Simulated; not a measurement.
# C6H8O2: geometry at several levels, part 2 of 3

Wanted for C6H8O2: geometry at several levels.

Gaussian bases.

## Step 5: Relaxation, LDA/def2-SVP

Input file input.yaml:

```yaml
crystal:
  periodic: [false, false, false]
  atoms:
    - { symbol: O, position_ang: [-1.85637901, 2.36329497, -1.762364] }
    - { symbol: O, position_ang: [-0.07220537, 1.78503747, 0.24794852] }
    - { symbol: C, position_ang: [0.17328542, 0.45435686, 0.28344667] }
    - { symbol: C, position_ang: [1.11928091, -0.0254366, 1.21628122] }
    - { symbol: C, position_ang: [1.40429853, -1.39429364, 1.28828407] }
    - { symbol: C, position_ang: [0.75760909, -2.31003125, 0.43998504] }
    - { symbol: C, position_ang: [-0.18342918, -1.83315206, -0.48640867] }
    - { symbol: C, position_ang: [-0.4783374, -0.4648462, -0.57093923] }
    - { symbol: H, position_ang: [-1.38543676, 2.93027032, -2.40204299] }
    - { symbol: H, position_ang: [-2.58220977, 2.92553056, -1.43123931] }
    - { symbol: H, position_ang: [-0.73822247, 1.97028467, -0.46403844] }
    - { symbol: H, position_ang: [1.61827843, 0.70054715, 1.87525555] }
    - { symbol: H, position_ang: [2.14459945, -1.75238455, 2.0209346] }
    - { symbol: H, position_ang: [0.98467481, -3.38456893, 0.5021648] }
    - { symbol: H, position_ang: [-0.7008887, -2.53665119, -1.15770429] }
    - { symbol: H, position_ang: [-1.21554799, -0.08808757, -1.29682355] }
basis:
  gaussian: { orbitals: def2-SVP }
hamiltonian:
  xc: lda
relax:
  f_tol: 0.004
  max_steps: 150
```

The run is started by

```sh
$ dft run input.yaml --threads 4 --pin off --max-ram 10240MiB --backend cpu --events-out ev --progress --plain --runs-dir out
```

The log of the run:

```text
Warning: RAYON_NUM_THREADS=4 ignored (pool sized by the plan → 4); use --threads N
The last accepted step is kept in <dir> (removed where the run ends without a failure and the disk answers)
Engine: dft, aarch64-unknown-linux-gnu
Functional definition: SPW92
  exchange = slater_x
  correlation = pw_c
1698 factors; their error is unknown
mean field evaluation 1: about -10335.3400 eV, gradient 8.2e1 eV
mean field evaluation 2: about -10315.8337 eV, gradient 1.3e2 eV
mean field evaluation 4: about -10350.8796 eV, gradient 9.9e0 eV
mean field evaluation 8: about -10351.1222 eV, gradient 2.9e-1 eV
mean field evaluation 16: about -10351.0328 eV, gradient 6.6e-4 eV
mean field -10351.03278834 eV, -380.3934387893 hartree, gradient 1.0e-5 eV, S^2 0.000000; 0 other end points of the search recorded, 0 dependent functions left out
the calculation of the forces begins
reference -10351.03282269 eV, -380.3934400519 hartree; 30, 30 occupied and 122, 122 virtual orbitals, 1698 factors
relax step   1: F+E_penalty+E_count = -10351.03278834 eV  Δ(F+E_penalty+E_count) = +0.000e0 eV  max|allowed force component| = 8.355e-1 eV/Å  Δτ_max = 0.0000 Å  (34 SCF iters, accepted)
these checks for a lower state are left out or cut short: starts, cluster_reference, orbital_swaps, neighbouring_geometries, increment
1698 factors; their error is unknown
mean field -10351.07568054 eV, -380.3950150489 hartree, gradient 1.2e-5 eV, S^2 0.000000; 0 other end points of the search recorded, 0 dependent functions left out
the calculation of the forces begins
reference -10351.07571447 eV, -380.3950162957 hartree; 30, 30 occupied and 122, 122 virtual orbitals, 1698 factors
relax step   2: F+E_penalty+E_count = -10351.07568054 eV  Δ(F+E_penalty+E_count) = -4.289e-2 eV  max|allowed force component| = 3.555e-1 eV/Å  Δτ_max = 0.1056 Å  (34 SCF iters, accepted)
these checks for a lower state are left out or cut short: starts, cluster_reference, orbital_swaps, neighbouring_geometries, increment
1698 factors; their error is unknown
mean field evaluation 32: about -10351.0818 eV, gradient 3.8e-1 eV
mean field -10351.08208896 eV, -380.3952505539 hartree, gradient 1.2e-5 eV, S^2 0.000000; 0 other end points of the search recorded, 0 dependent functions left out
the calculation of the forces begins
reference -10351.08212274 eV, -380.3952517954 hartree; 30, 30 occupied and 122, 122 virtual orbitals, 1698 factors
relax step   3: F+E_penalty+E_count = -10351.08208896 eV  Δ(F+E_penalty+E_count) = -6.408e-3 eV  max|allowed force component| = 1.227e-1 eV/Å  Δτ_max = 0.0505 Å  (34 SCF iters, accepted)
these checks for a lower state are left out or cut short: starts, cluster_reference, orbital_swaps, neighbouring_geometries, increment
1698 factors; their error is unknown
mean field -10351.08282685 eV, -380.3952776706 hartree, gradient 1.2e-5 eV, S^2 0.000000; 0 other end points of the search recorded, 0 dependent functions left out
the calculation of the forces begins
reference -10351.08286059 eV, -380.3952789107 hartree; 30, 30 occupied and 122, 122 virtual orbitals, 1698 factors
relax step   4: F+E_penalty+E_count = -10351.08282685 eV  Δ(F+E_penalty+E_count) = -7.379e-4 eV  max|allowed force component| = 4.194e-2 eV/Å  Δτ_max = 0.0121 Å  (34 SCF iters, accepted)
these checks for a lower state are left out or cut short: starts, cluster_reference, orbital_swaps, neighbouring_geometries, increment
1698 factors; their error is unknown
mean field -10351.08318674 eV, -380.3952908965 hartree, gradient 1.2e-5 eV, S^2 0.000000; 0 other end points of the search recorded, 0 dependent functions left out
the calculation of the forces begins
reference -10351.08322046 eV, -380.3952921357 hartree; 30, 30 occupied and 122, 122 virtual orbitals, 1698 factors
relax step   5: F+E_penalty+E_count = -10351.08318674 eV  Δ(F+E_penalty+E_count) = -3.599e-4 eV  max|allowed force component| = 2.876e-2 eV/Å  Δτ_max = 0.0319 Å  (34 SCF iters, accepted)
these checks for a lower state are left out or cut short: starts, cluster_reference, orbital_swaps, neighbouring_geometries, increment
1698 factors; their error is unknown
mean field -10351.08330290 eV, -380.3952951652 hartree, gradient 1.2e-5 eV, S^2 0.000000; 0 other end points of the search recorded, 0 dependent functions left out
the calculation of the forces begins
reference -10351.08333661 eV, -380.3952964040 hartree; 30, 30 occupied and 122, 122 virtual orbitals, 1698 factors
relax step   6: F+E_penalty+E_count = -10351.08330290 eV  Δ(F+E_penalty+E_count) = -1.162e-4 eV  max|allowed force component| = 4.174e-3 eV/Å  Δτ_max = 0.0094 Å  (34 SCF iters, accepted)
these checks for a lower state are left out or cut short: starts, cluster_reference, orbital_swaps, neighbouring_geometries, increment
1698 factors; their error is unknown
mean field evaluation 64: about -10351.0833 eV, gradient 1.2e-5 eV
mean field -10351.08332130 eV, -380.3952958415 hartree, gradient 1.2e-5 eV, S^2 0.000000; 0 other end points of the search recorded, 0 dependent functions left out
the calculation of the forces begins
reference -10351.08335500 eV, -380.3952970801 hartree; 30, 30 occupied and 122, 122 virtual orbitals, 1698 factors
relax step   7: F+E_penalty+E_count = -10351.08332130 eV  Δ(F+E_penalty+E_count) = -1.840e-5 eV  max|allowed force component| = 2.947e-3 eV/Å  Δτ_max = 0.0081 Å  (35 SCF iters, accepted)
these checks for a lower state are left out or cut short: starts, cluster_reference, orbital_swaps, neighbouring_geometries, increment
1698 factors; their error is unknown
mean field -10351.08334207 eV, -380.3952966048 hartree, gradient 1.2e-5 eV, S^2 0.000000; 0 other end points of the search recorded, 0 dependent functions left out
the calculation of the forces begins
reference -10351.08337577 eV, -380.3952978431 hartree; 30, 30 occupied and 122, 122 virtual orbitals, 1698 factors
relax step   8: F+E_penalty+E_count = -10351.08334207 eV  Δ(F+E_penalty+E_count) = -2.077e-5 eV  max|allowed force component| = 1.132e-2 eV/Å  Δτ_max = 0.0174 Å  (35 SCF iters, accepted)
these checks for a lower state are left out or cut short: starts, cluster_reference, orbital_swaps, neighbouring_geometries, increment
1698 factors; their error is unknown
mean field -10351.08335725 eV, -380.3952971625 hartree, gradient 1.2e-5 eV, S^2 0.000000; 0 other end points of the search recorded, 0 dependent functions left out
the calculation of the forces begins
reference -10351.08339093 eV, -380.3952984003 hartree; 30, 30 occupied and 122, 122 virtual orbitals, 1698 factors
relax step   9: F+E_penalty+E_count = -10351.08335725 eV  Δ(F+E_penalty+E_count) = -1.518e-5 eV  max|allowed force component| = 2.145e-2 eV/Å  Δτ_max = 0.0183 Å  (35 SCF iters, accepted)
these checks for a lower state are left out or cut short: starts, cluster_reference, orbital_swaps, neighbouring_geometries, increment
1698 factors; their error is unknown
mean field -10351.08337187 eV, -380.3952976999 hartree, gradient 1.2e-5 eV, S^2 0.000000; 0 other end points of the search recorded, 0 dependent functions left out
the calculation of the forces begins
reference -10351.08340554 eV, -380.3952989374 hartree; 30, 30 occupied and 122, 122 virtual orbitals, 1698 factors
relax step  10: F+E_penalty+E_count = -10351.08337187 eV  Δ(F+E_penalty+E_count) = -1.462e-5 eV  max|allowed force component| = 1.969e-2 eV/Å  Δτ_max = 0.0076 Å  (35 SCF iters, accepted)
these checks for a lower state are left out or cut short: starts, cluster_reference, orbital_swaps, neighbouring_geometries, increment
1698 factors; their error is unknown
mean field -10351.08338848 eV, -380.3952983104 hartree, gradient 1.2e-5 eV, S^2 0.000000; 0 other end points of the search recorded, 0 dependent functions left out
the calculation of the forces begins
reference -10351.08342214 eV, -380.3952995473 hartree; 30, 30 occupied and 122, 122 virtual orbitals, 1698 factors
relax step  11: F+E_penalty+E_count = -10351.08338848 eV  Δ(F+E_penalty+E_count) = -1.661e-5 eV  max|allowed force component| = 1.202e-2 eV/Å  Δτ_max = 0.0149 Å  (35 SCF iters, accepted)
these checks for a lower state are left out or cut short: starts, cluster_reference, orbital_swaps, neighbouring_geometries, increment
1698 factors; their error is unknown
mean field evaluation 96: about -10351.0834 eV, gradient 2.3e-4 eV
mean field -10351.08339600 eV, -380.3952985867 hartree, gradient 1.2e-5 eV, S^2 0.000000; 0 other end points of the search recorded, 0 dependent functions left out
the calculation of the forces begins
reference -10351.08342965 eV, -380.3952998234 hartree; 30, 30 occupied and 122, 122 virtual orbitals, 1698 factors
relax step  12: F+E_penalty+E_count = -10351.08339600 eV  Δ(F+E_penalty+E_count) = -7.521e-6 eV  max|allowed force component| = 9.968e-3 eV/Å  Δτ_max = 0.0138 Å  (35 SCF iters, accepted)
these checks for a lower state are left out or cut short: starts, cluster_reference, orbital_swaps, neighbouring_geometries, increment
1698 factors; their error is unknown
mean field -10351.08339943 eV, -380.3952987129 hartree, gradient 1.2e-5 eV, S^2 0.000000; 0 other end points of the search recorded, 0 dependent functions left out
the calculation of the forces begins
reference -10351.08343308 eV, -380.3952999494 hartree; 30, 30 occupied and 122, 122 virtual orbitals, 1698 factors
relax step  13: F+E_penalty+E_count = -10351.08339943 eV  Δ(F+E_penalty+E_count) = -3.432e-6 eV  max|allowed force component| = 1.089e-2 eV/Å  Δτ_max = 0.0074 Å  (35 SCF iters, accepted)
these checks for a lower state are left out or cut short: starts, cluster_reference, orbital_swaps, neighbouring_geometries, increment
1698 factors; their error is unknown
mean field -10351.08340181 eV, -380.3952988003 hartree, gradient 1.2e-5 eV, S^2 0.000000; 0 other end points of the search recorded, 0 dependent functions left out
the calculation of the forces begins
reference -10351.08343546 eV, -380.3953000368 hartree; 30, 30 occupied and 122, 122 virtual orbitals, 1698 factors
relax step  14: F+E_penalty+E_count = -10351.08340181 eV  Δ(F+E_penalty+E_count) = -2.380e-6 eV  max|allowed force component| = 8.202e-3 eV/Å  Δτ_max = 0.0031 Å  (35 SCF iters, accepted)
these checks for a lower state are left out or cut short: starts, cluster_reference, orbital_swaps, neighbouring_geometries, increment
1698 factors; their error is unknown
mean field -10351.08340302 eV, -380.3952988448 hartree, gradient 6.9e-6 eV, S^2 0.000000; 0 other end points of the search recorded, 0 dependent functions left out
the calculation of the forces begins
reference -10351.08343667 eV, -380.3953000811 hartree; 30, 30 occupied and 122, 122 virtual orbitals, 1698 factors
relax step  15: F+E_penalty+E_count = -10351.08340302 eV  Δ(F+E_penalty+E_count) = -1.211e-6 eV  max|allowed force component| = 3.178e-3 eV/Å  Δτ_max = 0.0019 Å  (25 SCF iters, accepted)
1698 factors; their error is unknown
mean field evaluation 128: about -10351.1672 eV, gradient 2.2e-1 eV
mean field -10351.08340302 eV, -380.3952988448 hartree, gradient 6.8e-6 eV, S^2 0.000000; 1 other end points of the search recorded, 0 dependent functions left out
the calculation of the forces begins
reference -10351.08343667 eV, -380.3953000811 hartree; 30, 30 occupied and 122, 122 virtual orbitals, 1698 factors
Total energy: -10351.08343667 eV, -380.3953000811 hartree
Atom 0 at    -1.776943     2.270549    -1.674461 Å, force     0.001571    -0.002756     0.001248 eV/Å
Atom 1 at    -0.012689     1.801528     0.226184 Å, force     0.000046    -0.000064    -0.000123 eV/Å
Atom 2 at     0.202656     0.485948     0.270259 Å, force    -0.000206     0.000057     0.000465 eV/Å
Atom 3 at     1.114578    -0.016959     1.210428 Å, force     0.000081    -0.000072    -0.000158 eV/Å
Atom 4 at     1.364301    -1.382345     1.285270 Å, force    -0.000378     0.000023     0.000353 eV/Å
Atom 5 at     0.715863    -2.276017     0.430882 Å, force     0.000935     0.000097    -0.000897 eV/Å
Atom 6 at    -0.190879    -1.778408    -0.504374 Å, force     0.000039     0.000185    -0.000032 eV/Å
Atom 7 at    -0.450061    -0.413448    -0.589870 Å, force    -0.000260    -0.000270     0.000009 eV/Å
Atom 8 at    -1.440360     2.842434    -2.391018 Å, force     0.001560     0.001640    -0.002727 eV/Å
Atom 9 at    -2.596204     2.698055    -1.358514 Å, force    -0.003178     0.001142     0.001566 eV/Å
Atom 10 at    -0.682623     2.001673    -0.490678 Å, force     0.000003     0.000008    -0.000001 eV/Å
Atom 11 at     1.618462     0.702294     1.878219 Å, force     0.000143     0.000021    -0.000136 eV/Å
Atom 12 at     2.085523    -1.759109     2.031712 Å, force    -0.000254     0.000010     0.000139 eV/Å
Atom 13 at     0.917815    -3.358242     0.494517 Å, force    -0.000197     0.000041     0.000129 eV/Å
Atom 14 at    -0.713164    -2.470140    -1.188724 Å, force    -0.000317    -0.000021     0.000322 eV/Å
Atom 15 at    -1.166904    -0.007944    -1.327092 Å, force     0.000409    -0.000042    -0.000156 eV/Å
Dipole moment:    -0.623109     0.695993    -0.595466 e Å
```

Run time: 18 s. Hardware: 4 threads of Arm Neoverse V2, shared host; peak memory 0.21 GiB.

Relaxation path:

```
step  energy from step 1 (eV)  largest force component (eV/Å)
   1                   0.0000                          0.8355
   2                  -0.0429                          0.3555
   3                  -0.0493                          0.1227
   4                  -0.0500                          0.0419
   5                  -0.0504                          0.0288
   6                  -0.0505                          0.0042
   7                  -0.0505                          0.0029
   8                  -0.0506                          0.0113
   9                  -0.0506                          0.0215
  10                  -0.0506                          0.0197
  11                  -0.0506                          0.0120
  12                  -0.0506                          0.0100
  13                  -0.0506                          0.0109
  14                  -0.0506                          0.0082
  15                  -0.0506                          0.0032
```

Step 1 is the start.

Before: Bond lengths (14 of 15 bonds, heavy atoms first): O2–C3 1.354 Å, C3–C4 1.413 Å, C4–C5 1.400 Å, C5–C6 1.406 Å, C6–C7 1.404 Å, C3–C8 1.414 Å, C7–C8 1.402 Å, O1–H9 0.976 Å, O1–H10 0.976 Å, O2–H11 0.992 Å, C4–H12 1.100 Å, C5–H13 1.101 Å, C6–H14 1.100 Å, C7–H15 1.102 Å. Angles (14 of 20 angles, heavy atoms first): O2–C3–C4 118.2°, O2–C3–C8 122.7°, C4–C3–C8 119.1°, C3–C4–C5 120.2°, C4–C5–C6 120.8°, C5–C6–C7 119.0°, C6–C7–C8 120.8°, C3–C8–C7 120.1°, C3–O2–H11 108.9°, C3–C4–H12 118.4°, C5–C4–H12 121.5°, C4–C5–H13 119.3°, C6–C5–H13 119.9°, C5–C6–H14 120.5°.

After: Bond lengths (14 of 15 bonds, heavy atoms first): O2–C3 1.334 Å, C3–C4 1.403 Å, C4–C5 1.390 Å, C5–C6 1.396 Å, C6–C7 1.394 Å, C3–C8 1.405 Å, C7–C8 1.392 Å, O1–H9 0.977 Å, O1–H10 0.977 Å, O2–H11 1.001 Å, C4–H12 1.103 Å, C5–H13 1.104 Å, C6–H14 1.103 Å, C7–H15 1.104 Å. Angles (14 of 20 angles, heavy atoms first): O2–C3–C4 118.7°, O2–C3–C8 122.4°, C4–C3–C8 118.9°, C3–C4–C5 120.3°, C4–C5–C6 120.8°, C5–C6–C7 118.9°, C6–C7–C8 120.8°, C3–C8–C7 120.2°, C3–O2–H11 109.2°, C3–C4–H12 118.0°, C5–C4–H12 121.7°, C4–C5–H13 119.3°, C6–C5–H13 119.9°, C5–C6–H14 120.5°.

(Part 2 of 3 ends here.)
